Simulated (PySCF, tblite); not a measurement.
# C₆H₁₂O: deprotonation, part 2 of 3

tblite 0.8.0 and PySCF 2.14.0. Atoms count from 0. Earlier steps stand in the parts before.

### Step 10. Single point (C₆H₁₂O): wB97X-D3(BJ)/ma-def2-TZVP in chloroform

Geometry: PBE0-D3(BJ)/ma-def2-SVP.

What the job is given:

```
{"job": {"kind": "sp", "xc": "wB97X", "basis": "ma-def2-TZVP", "d3": "d3bj", "grid": 2, "solvent": "chloroform"}, "charge": 0, "multiplicity": 1}
C     -1.594429    -0.631558     0.559589
C     -0.338322     0.038528    -0.005626
C     -0.269343     1.483258     0.498873
C     -0.403685     0.018224    -1.535946
C      0.875616    -0.759290     0.489463
C      2.256060    -0.327301     0.088314
O      2.545803     0.611370    -0.607712
H     -1.681710    -1.675835     0.217972
H     -1.587587    -0.635674     1.661722
H     -2.499923    -0.096284     0.233050
H     -0.217162     1.516773     1.599627
H     -1.170247     2.038420     0.193026
H      0.607761     2.007435     0.095001
H      0.472828     0.508727    -1.981294
H     -1.305246     0.545040    -1.886647
H     -0.454182    -1.014954    -1.917304
H      0.885486    -0.803475     1.596432
H      0.793480    -1.820993     0.183738
H      3.066811    -0.981202     0.507443
```

Standard output:

```text
final grid: 142920 points
cycle   1  E = -311.3599300025  dE = -5.534e-04  |g| = 2.723e-02  |ddm| = 2.972e-01
cycle   2  E = -311.3598999307  dE =  3.007e-05  |g| = 3.366e-02  |ddm| = 8.391e-02
cycle   3  E = -311.3600877403  dE = -1.878e-04  |g| = 2.381e-03  |ddm| = 2.176e-02
cycle   4  E = -311.3600912459  dE = -3.506e-06  |g| = 8.973e-04  |ddm| = 1.866e-02
cycle   5  E = -311.3600916271  dE = -3.812e-07  |g| = 2.886e-04  |ddm| = 4.442e-03
cycle   6  E = -311.3600916616  dE = -3.455e-08  |g| = 6.898e-05  |ddm| = 8.851e-04
cycle   7  E = -311.3600916651  dE = -3.495e-09  |g| = 1.666e-05  |ddm| = 6.611e-04
converged SCF energy = -311.3600916651
```

It took 21 s on 1 thread of Intel Xeon Gold 6455B, shared host; peak memory 1.6 GiB.

### Step 11. Single point (C6H11O−, CC(C)(C)/C=C\[O-], multiplicity 1): wB97X-D3(BJ)/ma-def2-TZVP in chloroform

Geometry: PBE0-D3(BJ)/ma-def2-SVP.

What the job is given:

```
{"job": {"kind": "sp", "xc": "wB97X", "basis": "ma-def2-TZVP", "d3": "d3bj", "grid": 2, "solvent": "chloroform"}, "charge": -1, "multiplicity": 1}
C     -1.565205    -0.682524     0.516836
C     -0.328168     0.018906    -0.047394
C     -0.271275     1.454430     0.503485
C     -0.449486     0.092815    -1.579378
C      0.919595    -0.745679     0.345754
C      2.198804    -0.361276    -0.020075
O      2.568310     0.633537    -0.710540
H     -1.639396    -1.712778     0.128194
H     -1.511703    -0.742488     1.617534
H     -2.492722    -0.145625     0.246639
H     -0.248148     1.438401     1.605877
H     -1.143686     2.055817     0.180175
H      0.652351     1.937115     0.147973
H      0.469055     0.541678    -1.988384
H     -1.322455     0.696991    -1.895677
H     -0.553974    -0.920134    -2.002473
H      0.810354    -1.650833     0.955259
H      3.001036    -1.056386     0.369302
```

Standard output:

```text
final grid: 137552 points
cycle   1  E = -310.8308202554  dE = -2.182e-03  |g| = 3.430e-02  |ddm| = 1.513e+00
cycle   2  E = -310.8310018266  dE = -1.816e-04  |g| = 3.360e-02  |ddm| = 4.037e-01
cycle   3  E = -310.8312119683  dE = -2.101e-04  |g| = 6.913e-03  |ddm| = 6.910e-02
cycle   4  E = -310.8312324462  dE = -2.048e-05  |g| = 3.187e-03  |ddm| = 7.743e-02
cycle   5  E = -310.8312388172  dE = -6.371e-06  |g| = 8.411e-04  |ddm| = 4.228e-02
cycle   6  E = -310.8312394402  dE = -6.230e-07  |g| = 3.004e-04  |ddm| = 4.375e-03
cycle   7  E = -310.8312395321  dE = -9.189e-08  |g| = 1.655e-04  |ddm| = 4.735e-03
cycle   8  E = -310.8312395458  dE = -1.371e-08  |g| = 2.874e-05  |ddm| = 1.936e-03
cycle   9  E = -310.8312395464  dE = -6.021e-10  |g| = 1.298e-05  |ddm| = 3.513e-04
converged SCF energy = -310.8312395464
```

Wall time 24 s (1 thread of Intel Xeon Gold 6455B, shared host); peak memory 1.6 GiB.

### Step 12. Optimising the geometry with GFN2-xTB

This step treats C₆H₁₁O−, `CC(C)(C)C[C-]=O`.

What the job is given:

```
{"job": {"kind": "relax", "xc": "GFN2-xTB", "basis": "xTB"}, "charge": -1, "multiplicity": 1}
C     -1.578200    -0.637700     0.554300
C     -0.349100     0.047200    -0.028600
C     -0.251900     1.475600     0.502100
C     -0.406200     0.032800    -1.556500
C      0.872400    -0.763100     0.500800
C      2.245100    -0.329000     0.079500
O      2.546200     0.617200    -0.618700
H     -1.670300    -1.666800     0.223000
H     -1.578600    -0.642500     1.660500
H     -2.509300    -0.099000     0.238400
H     -0.224100     1.512800     1.592800
H     -1.178700     2.031700     0.192900
H      0.596600     2.009800     0.111600
H      0.480200     0.506800    -1.990200
H     -1.312700     0.562000    -1.886100
H     -0.460600    -1.013000    -1.896300
H      0.886700    -0.797300     1.599400
H      0.790000    -1.832400     0.180200
```

Standard output:

```text
step      E/eV     max force
  0    -614.93571    6.375
  1    -615.20442    3.986
  2    -615.40130    2.080
  3    -615.50237    0.975
  4    -615.52440    0.333
  5    -615.53286    0.206
  6    -615.53689    0.261
  7    -615.54058    0.180
  8    -615.54304    0.197
  9    -615.54664    0.190
 10    -615.54994    0.147
 11    -615.55268    0.145
 12    -615.55480    0.125
 13    -615.55686    0.151
 14    -615.55899    0.125
 15    -615.56098    0.102
 16    -615.56262    0.107
 17    -615.56397    0.113
 18    -615.56499    0.076
 19    -615.56567    0.060
 20    -615.56619    0.051
 21    -615.56672    0.074
 22    -615.56727    0.071
 23    -615.56772    0.049
 24    -615.56805    0.046
 25    -615.56834    0.050
 26    -615.56865    0.061
 27    -615.56889    0.039
 28    -615.56902    0.023
 29    -615.56910    0.019
 30    -615.56917    0.030
 31    -615.56925    0.030
 32    -615.56931    0.019
 33    -615.56936    0.017
 34    -615.56941    0.019
 35    -615.56947    0.026
 36    -615.56954    0.024
 37    -615.56962    0.018
 38    -615.56969    0.018
 39    -615.56973    0.013
 40    -615.56976    0.009
```

Step by step: (not every step is listed)

```
step  energy from step 0 (eV)  largest force (eV/Å)
   0                   0.0000                6.3754
   1                  -0.2687                3.9863
   2                  -0.4656                2.0803
   3                  -0.5667                0.9754
   4                  -0.5887                0.3331
   5                  -0.5972                0.2062
   6                  -0.6012                0.2605
   7                  -0.6049                0.1795
   8                  -0.6073                0.1968
  10                  -0.6142                0.1470
  12                  -0.6191                0.1250
  14                  -0.6233                0.1255
  16                  -0.6269                0.1066
  18                  -0.6293                0.0765
  20                  -0.6305                0.0511
  22                  -0.6316                0.0710
  24                  -0.6323                0.0463
  26                  -0.6329                0.0610
  28                  -0.6333                0.0229
  30                  -0.6335                0.0295
  32                  -0.6336                0.0191
  34                  -0.6337                0.0190
  35                  -0.6338                0.0261
  36                  -0.6338                0.0244
  37                  -0.6339                0.0185
  38                  -0.6340                0.0182
  39                  -0.6340                0.0133
  40                  -0.6341                0.0094
```

Close pairs (by a distance rule), those that changed most:

```csv
bond,before (Å),after (Å),change (Å)
C4–C5,1.500,1.643,+0.143
C5–O6,1.214,1.263,+0.049
C2–H11,1.124,1.093,-0.031
C0–H9,1.121,1.094,-0.027
C1–C4,1.558,1.536,-0.023
C4–H17,1.119,1.099,-0.020
C0–C1,1.523,1.540,+0.017
C0–H8,1.106,1.091,-0.016
```

The next job starts from the end point, and lists it.

### Step 13. Vibrational analysis with GFN2-xTB

What the job is given:

```
{"job": {"kind": "ir", "xc": "GFN2-xTB", "basis": "xTB"}, "charge": -1, "multiplicity": 1}
C     -1.649784    -0.630119     0.561120
C     -0.360364     0.010388     0.015554
C     -0.268021     1.454684     0.509266
C     -0.402591     0.003429    -1.512957
C      0.884695    -0.757017     0.483885
C      2.392430    -0.279878     0.039528
O      2.405128     0.744136    -0.699454
H     -1.739379    -1.661985     0.219828
H     -1.644640    -0.633447     1.651641
H     -2.533276    -0.080184     0.224711
H     -0.250726     1.486503     1.599345
H     -1.110600     2.054719     0.155367
H      0.660302     1.879581     0.134655
H      0.527575     0.433436    -1.876808
H     -1.245183     0.586041    -1.894576
H     -0.485273    -1.016882    -1.889067
H      0.906544    -0.775270     1.582824
H      0.810842    -1.803089     0.154101
```

Standard output:

```text
mode    cm-1     km/mol
  1      80.3      0.23
  2     135.3      8.78
  3     179.7     12.52
  4     209.3      0.10
  5     261.2      0.04
  6     275.8      0.03
  7     280.2      0.70
  8     313.8      0.13
  9     395.1      3.96
 10     400.0      2.49
 11     404.8      0.24
 12     636.2    113.43
 13     673.4      8.23
 14     736.2      0.66
 15     807.9     20.47
 16     931.7     16.64
 17     950.0      4.78
 18     950.5      0.42
 19     968.6      1.21
 20    1025.6      0.71
 21    1030.0      3.32
 22    1118.8     13.64
 23    1183.7      2.50
 24    1235.0     46.51
 25    1277.0      9.46
 26    1292.4      8.80
 27    1382.4      2.35
 28    1386.8      2.82
 29    1407.0      2.94
 30    1487.4     16.36
 31    1493.7      1.47
 32    1500.2      5.32
 33    1502.2     15.66
 34    1512.2     21.96
 35    1514.6      0.56
 36    1520.4     61.98
 37    1526.7    175.99
 38    2863.8    156.49
 39    2889.8    139.10
 40    2932.2     49.22
 41    2941.0      0.91
 42    2951.6    341.62
 43    2981.3      0.61
 44    2989.6     19.63
 45    2991.1    223.98
 46    2996.9     84.42
 47    3025.0      3.50
 48    3030.7      8.89
ZPE 398.233  H(298)-E 424.181  G(298)-E 313.271 kJ/mol  S 371.99 J/(mol K)
```

Which atoms move in the most intense modes:

```csv
cm⁻¹,km/mol,atoms
636,113.4,"C5 51 %, C4 28 %"
1520,62.0,"H8 14 %, H7 14 %, H10 11 %, H15 11 %"
1527,176.0,"C5 35 %, O6 24 %"
2864,156.5,"H17 45 %, H16 45 %"
2890,139.1,"H16 48 %, H17 48 %"
2952,341.6,"H14 46 %, H11 38 %"
2991,224.0,"H15 48 %, H8 22 %, H10 13 %"
2997,84.4,"H7 41 %, H8 40 %"
```

### Step 14. Geometry optimisation at PBE0-D3(BJ)/ma-def2-SVP

This step treats C₆H₁₁O−, `CC(C)(C)C[C-]=O`.

The job, as its differences from that of step 13:

```diff
@@ -1,2 +1,2 @@
-{"job": {"kind": "ir", "xc": "GFN2-xTB", "basis": "xTB"}, "charge": -1, "multiplicity": 1}
+{"job": {"xc": "PBE0", "basis": "ma-def2-SVP", "d3": "d3bj", "grid": 1, "kind": "geom"}, "charge": -1, "multiplicity": 1}
 C     -1.649784    -0.630119     0.561120
```

Standard output:

```text
step   0  E = -309.86654215  max force = 0.031704
step   1  E = -309.86883663  max force = 0.004233
step   2  E = -309.86977974  max force = 0.003464
step   3  E = -309.87012603  max force = 0.002528
step   4  E = -309.87025066  max force = 0.000786
step   5  E = -309.87027289  max force = 0.000453
step   6  E = -309.87028262  max force = 0.000366
optimisation converged
```

It took 65 s on 1 thread of Intel Xeon Gold 6455B, shared host; peak memory 0.78 GiB.

The steps of the relaxation:

```csv
step,energy from step 0 (eV),largest force component (eV/Å)
0,0.0000,1.6303
1,-0.0624,0.2177
2,-0.0881,0.1781
3,-0.0975,0.1300
4,-0.1009,0.0404
5,-0.1015,0.0233
6,-0.1018,0.0188
```

Distances of close pairs at the start and the end, largest changes first:

| bond | before (Å) | after (Å) | change (Å) |
| --- | --- | --- | --- |
| C4–C5 | 1.643 | 1.587 | -0.055 |
| C5–O6 | 1.263 | 1.234 | -0.029 |
| C0–H9 | 1.094 | 1.109 | +0.015 |
| C3–H14 | 1.093 | 1.107 | +0.013 |
| C2–H10 | 1.091 | 1.104 | +0.013 |
| C3–H15 | 1.091 | 1.104 | +0.013 |
| C2–H11 | 1.093 | 1.106 | +0.013 |
| C0–H7 | 1.091 | 1.103 | +0.013 |

The final coordinates are the input of the step that follows.

| at the end point | value |
| --- | --- |
| rotational constants (GHz, main isotopes) | 4.094, 1.869, 1.801 |

### Step 15. Single point (C6H11O−, CC(C)(C)C[C-]=O, multiplicity 1): wB97X-D3(BJ)/ma-def2-TZVP

Geometry: PBE0-D3(BJ)/ma-def2-SVP.

What the job is given:

```
{"job": {"kind": "sp", "xc": "wB97X", "basis": "ma-def2-TZVP", "d3": "d3bj", "grid": 2}, "charge": -1, "multiplicity": 1}
C     -1.635142    -0.560798     0.575149
C     -0.344842     0.035124     0.000960
C     -0.241776     1.498837     0.439182
C     -0.406596    -0.036920    -1.527490
C      0.868577    -0.763349     0.520290
C      2.362560    -0.389601     0.135694
O      2.478082     0.567464    -0.635141
H     -1.752075    -1.616343     0.276781
H     -1.633244    -0.524136     1.677526
H     -2.526397    -0.005489     0.218114
H     -0.206941     1.573973     1.539911
H     -1.115492     2.078982     0.086938
H      0.677845     1.944503     0.034908
H      0.512942     0.386528    -1.956219
H     -1.280082     0.520315    -1.916018
H     -0.495839    -1.083912    -1.865145
H      0.861819    -0.779750     1.628309
H      0.772697    -1.827228     0.224626
```

Standard output:

```text
coarse grid: 14424 points
cycle   1  E = -310.5625095867  dE =  7.790e-01  |g| = 8.304e-01  |ddm| = 3.346e+00
cycle   2  E = -309.7639829329  dE =  7.985e-01  |g| = 1.888e+00  |ddm| = 6.686e+03
cycle   3  E = -310.7096790620  dE = -9.457e-01  |g| = 2.055e-01  |ddm| = 6.629e+03
cycle   4  E = -310.7229877492  dE = -1.331e-02  |g| = 8.610e-02  |ddm| = 1.219e+01
cycle   5  E = -310.7251103224  dE = -2.123e-03  |g| = 1.826e-02  |ddm| = 2.385e+01
cycle   6  E = -310.7253540282  dE = -2.437e-04  |g| = 8.516e-03  |ddm| = 1.277e+01
cycle   7  E = -310.7254110220  dE = -5.699e-05  |g| = 3.767e-03  |ddm| = 5.736e+00
cycle   8  E = -310.7254297250  dE = -1.870e-05  |g| = 1.097e-03  |ddm| = 3.474e+00
cycle   9  E = -310.7254325021  dE = -2.777e-06  |g| = 4.241e-04  |ddm| = 1.071e+00
final grid: 137552 points
cycle  10  E = -310.7103193881  dE = -7.150e-05  |g| = 5.010e-03  |ddm| = 2.867e-01
cycle  11  E = -310.7103192042  dE =  1.839e-07  |g| = 5.570e-03  |ddm| = 9.373e-02
cycle  12  E = -310.7103246715  dE = -5.467e-06  |g| = 8.473e-04  |ddm| = 5.561e-02
cycle  13  E = -310.7103248032  dE = -1.318e-07  |g| = 3.370e-04  |ddm| = 4.107e-02
cycle  14  E = -310.7103248396  dE = -3.632e-08  |g| = 6.150e-05  |ddm| = 4.170e-02
cycle  15  E = -310.7103248427  dE = -3.144e-09  |g| = 3.169e-05  |ddm| = 2.756e-02
converged SCF energy = -310.7103248427
```

It took 24 s on 1 thread of Intel Xeon Gold 6455B, shared host; peak memory 1.4 GiB.

### Step 16. Single point (C6H11O radical): wB97X-D3(BJ)/ma-def2-TZVP

Geometry: PBE0-D3(BJ)/ma-def2-SVP, that of another charge or spin state.

The job, as its differences from that of step 15:

```diff
@@ -1,2 +1,2 @@
-{"job": {"kind": "sp", "xc": "wB97X", "basis": "ma-def2-TZVP", "d3": "d3bj", "grid": 2}, "charge": -1, "multiplicity": 1}
+{"job": {"kind": "sp", "xc": "wB97X", "basis": "ma-def2-TZVP", "d3": "d3bj", "grid": 2}, "charge": 0, "multiplicity": 2}
 C     -1.635142    -0.560798     0.575149
```

Standard output:

```text
final grid: 137552 points
cycle   1  E = -310.6699403490  dE = -4.524e-02  |g| = 1.945e-01  |ddm| = 1.169e+01
cycle   2  E = -310.6790838855  dE = -9.144e-03  |g| = 1.379e-01  |ddm| = 6.260e-01
cycle   3  E = -310.6857615886  dE = -6.678e-03  |g| = 4.053e-02  |ddm| = 1.790e-01
cycle   4  E = -310.6863874856  dE = -6.259e-04  |g| = 7.489e-03  |ddm| = 5.413e-02
cycle   5  E = -310.6864528182  dE = -6.533e-05  |g| = 3.264e-03  |ddm| = 6.703e-02
cycle   6  E = -310.6864655404  dE = -1.272e-05  |g| = 9.045e-04  |ddm| = 2.322e-02
cycle   7  E = -310.6864667903  dE = -1.250e-06  |g| = 2.789e-04  |ddm| = 3.535e-03
cycle   8  E = -310.6864669289  dE = -1.386e-07  |g| = 1.245e-04  |ddm| = 2.346e-03
cycle   9  E = -310.6864669463  dE = -1.742e-08  |g| = 5.000e-05  |ddm| = 5.022e-04
cycle  10  E = -310.6864669502  dE = -3.927e-09  |g| = 1.997e-05  |ddm| = 2.137e-04
converged SCF energy = -310.6864669502
```

It took 38 s on 1 thread of Intel Xeon Gold 6455B, shared host; peak memory 1.6 GiB.

### Step 17. Single point (C₆H₁₁O−, CC(C)(C)C[C-]=O, multiplicity 1): wB97X-D3(BJ)/ma-def2-TZVP in chloroform

Geometry: PBE0-D3(BJ)/ma-def2-SVP.

The job, as its differences from that of step 16:

```diff
@@ -1,2 +1,2 @@
-{"job": {"kind": "sp", "xc": "wB97X", "basis": "ma-def2-TZVP", "d3": "d3bj", "grid": 2}, "charge": 0, "multiplicity": 2}
+{"job": {"kind": "sp", "xc": "wB97X", "basis": "ma-def2-TZVP", "d3": "d3bj", "grid": 2, "solvent": "chloroform"}, "charge": -1, "multiplicity": 1}
 C     -1.635142    -0.560798     0.575149
```

Standard output:

```text
final grid: 137552 points
cycle   1  E = -310.7843834243  dE = -3.648e-03  |g| = 3.186e-02  |ddm| = 1.888e+01
cycle   2  E = -310.7848440533  dE = -4.606e-04  |g| = 2.050e-02  |ddm| = 3.213e+00
cycle   3  E = -310.7849694199  dE = -1.254e-04  |g| = 6.454e-03  |ddm| = 7.811e-01
cycle   4  E = -310.7850000202  dE = -3.060e-05  |g| = 4.209e-03  |ddm| = 6.850e-01
cycle   5  E = -310.7850063096  dE = -6.289e-06  |g| = 8.700e-04  |ddm| = 1.986e-01
cycle   6  E = -310.7850070670  dE = -7.573e-07  |g| = 2.812e-04  |ddm| = 6.552e-02
cycle   7  E = -310.7850071917  dE = -1.247e-07  |g| = 1.268e-04  |ddm| = 1.715e-02
cycle   8  E = -310.7850072086  dE = -1.690e-08  |g| = 3.454e-05  |ddm| = 5.795e-03
cycle   9  E = -310.7850072105  dE = -1.973e-09  |g| = 9.518e-06  |ddm| = 1.987e-03
converged SCF energy = -310.7850072105
```

Run time: 24 s. Hardware: 1 thread of Intel Xeon Gold 6455B, shared host; peak memory 1.6 GiB.

### Step 18. Deprotonation: wB97X-D3(BJ)/ma-def2-TZVP

This step combines the energies above: geometries from PBE0-D3(BJ)/ma-def2-SVP, zero-point and thermal terms from GFN2-xTB.

What the job is given:

```
{"job": {"kind": "ac", "geom": {"xc": "PBE0", "basis": "ma-def2-SVP", "d3": "d3bj", "grid": 1}, "level": {"xc": "wB97X", "basis": "ma-def2-TZVP", "d3": "d3bj", "solvents": ["chloroform"]}}, "charge": 0, "multiplicity": 1}
C     -1.594429    -0.631558     0.559589
C     -0.338322     0.038528    -0.005626
C     -0.269343     1.483258     0.498873
C     -0.403685     0.018224    -1.535946
C      0.875616    -0.759290     0.489463
C      2.256060    -0.327301     0.088314
O      2.545803     0.611370    -0.607712
H     -1.681710    -1.675835     0.217972
H     -1.587587    -0.635674     1.661722
H     -2.499923    -0.096284     0.233050
H     -0.217162     1.516773     1.599627
H     -1.170247     2.038420     0.193026
H      0.607761     2.007435     0.095001
H      0.472828     0.508727    -1.981294
H     -1.305246     0.545040    -1.886647
H     -0.454182    -1.014954    -1.917304
H      0.885486    -0.803475     1.596432
H      0.793480    -1.820993     0.183738
H      3.066811    -0.981202     0.507443
```

Output (the driver's rows laid out field by field):

```text
deprotonation site by site, wB97X-D3(BJ)/ma-def2-TZVP // PBE0-D3(BJ)/ma-def2-SVP

row 1
  formula                 C6H11O
  charge                  -1
  multiplicity            1
  smiles                  CC(C)(C)/C=C\[O-]
  kept                    yes
  pieces                  1
  point_group             Cs
  atom                    4
  element                 C
  electronic              1560.57
  enthalpy                1529.16
  free_energy             1498.34
  solution                chloroform 1326.27
  share_gas               1.0
  share_solution          chloroform 1.0

row 2
  formula                 C6H11O
  charge                  -1
  multiplicity            1
  smiles                  CC(C)(C)C[C-]=O
  kept                    yes
  pieces                  1
  point_group             C1
  atom                    5
  element                 C
  electronic              1692.51
  enthalpy                1659.83
  free_energy             1627.28
  solution                chloroform 1444.66
  vertical_detachment_ev  0.649
  share_gas               2.574e-23
  share_solution          chloroform 1.815e-21
```

Wall time 5.3 min (1 thread of Intel Xeon Gold 6455B, shared host); peak memory 1.6 GiB.

Energy needed to remove a proton (kJ/mol, gas phase, 298 K for the thermal columns):

```
site            product  electronic  enthalpy  free energy
  C4  CC(C)(C)/C=C\[O-]      1560.6    1529.2       1498.3
  C5    CC(C)(C)C[C-]=O      1692.5    1659.8       1627.3
```

Free energies in a continuum (kJ/mol, same sign; the bare proton is left unsolvated, so these are no solution acidities or basicities): chloroform: C4 1326.3, C5 1444.7.

### Step 19. Single point (C6H12O): wB97X-D3(BJ)/aug-pcseg-1

Geometry: PBE0-D3(BJ)/ma-def2-SVP.

The job, as its differences from that of step 18:

```diff
@@ -1,2 +1,2 @@
-{"job": {"kind": "ac", "geom": {"xc": "PBE0", "basis": "ma-def2-SVP", "d3": "d3bj", "grid": 1}, "level": {"xc": "wB97X", "basis": "ma-def2-TZVP", "d3": "d3bj", "solvents": ["chloroform"]}}, "charge": 0, "multiplicity": 1}
+{"job": {"kind": "sp", "xc": "wB97X", "basis": "aug-pcseg-1", "d3": "d3bj", "grid": 2}, "charge": 0, "multiplicity": 1}
 C     -1.594429    -0.631558     0.559589
```

Standard output:

```text
coarse grid: 15048 points
cycle   1  E = -311.0124199673  dE =  9.933e-01  |g| = 7.628e-01  |ddm| = 3.981e+01
cycle   2  E = -310.9153030374  dE =  9.712e-02  |g| = 1.120e+00  |ddm| = 7.248e+00
cycle   3  E = -311.1430851942  dE = -2.278e-01  |g| = 4.855e-02  |ddm| = 2.931e+00
cycle   4  E = -311.1437815406  dE = -6.963e-04  |g| = 2.667e-02  |ddm| = 7.460e-01
cycle   5  E = -311.1439730788  dE = -1.915e-04  |g| = 5.490e-03  |ddm| = 3.191e-01
cycle   6  E = -311.1439869373  dE = -1.386e-05  |g| = 1.782e-03  |ddm| = 1.235e-01
cycle   7  E = -311.1439884967  dE = -1.559e-06  |g| = 7.286e-04  |ddm| = 2.157e-02
final grid: 142920 points
cycle   8  E = -311.1931092918  dE = -3.353e-05  |g| = 5.312e-03  |ddm| = 3.632e-01
cycle   9  E = -311.1931069724  dE =  2.319e-06  |g| = 6.824e-03  |ddm| = 7.153e-02
cycle  10  E = -311.1931152452  dE = -8.273e-06  |g| = 4.679e-04  |ddm| = 1.293e-02
cycle  11  E = -311.1931152933  dE = -4.816e-08  |g| = 2.219e-04  |ddm| = 8.759e-03
cycle  12  E = -311.1931153069  dE = -1.357e-08  |g| = 2.552e-05  |ddm| = 3.798e-03
cycle  13  E = -311.1931153071  dE = -2.196e-10  |g| = 1.241e-05  |ddm| = 7.335e-04
converged SCF energy = -311.1931153071
```

Run time: 18 s. Hardware: 1 thread of Intel Xeon Gold 6455B, shared host; peak memory 1.1 GiB.

[end of part 2 of 3]
